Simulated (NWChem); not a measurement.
System: C2H7O2 cation; SMILES OCC[OH2+]

Input file for NWChem:

```
start job
memory heap 200 mb stack 900 mb global 1100 mb
charge 1
geometry units angstroms noautosym nocenter noautoz
  O     -0.634599    -1.129922    -0.173654
  C      0.698914    -0.770691     0.182749
  C      0.746391     0.708852    -0.187833
  O     -0.612291     1.141680     0.151390
  H     -0.947578    -1.932779     0.267364
  H      0.871155    -0.919364     1.260453
  H      1.442144    -1.341874    -0.391994
  H      1.461945     1.288989     0.406469
  H      0.904903     0.866650    -1.263739
  H     -1.098097     0.186071     0.023856
  H     -0.967808     1.860010    -0.399994
end
basis spherical
  * library 6-31g*
end
dft
  xc b3lyp
  iterations 150
end
property
  shielding
end
task dft property
```

The geometry was optimised at PBE0/def2-SVP.

GIAO values for the isolated, static molecule; σ is the absolute isotropic shielding, δ = σ(reference) − σ with the isolated reference molecule computed at the same levels (13C: tetramethylsilane, 1H: tetramethylsilane, 17O: water).

Atoms are numbered as in the input.

Task: Predict the main results of this run. (B3LYP/6-31G* (spherical d), GIAO.) Quantities: δ O1 (ppm); δ C2 (ppm); δ C3 (ppm); δ H5 (ppm); δ H6 (ppm); δ H8 (ppm); δ H10 (ppm).

Result: 
```json
{
  "δ O1 (ppm)": "12.7",
  "δ C2 (ppm)": "53.8",
  "δ C3 (ppm)": "63.8",
  "δ H5 (ppm)": "2.82",
  "δ H6 (ppm)": "4.38",
  "δ H8 (ppm)": "4.85",
  "δ H10 (ppm)": "13.35"
}
```
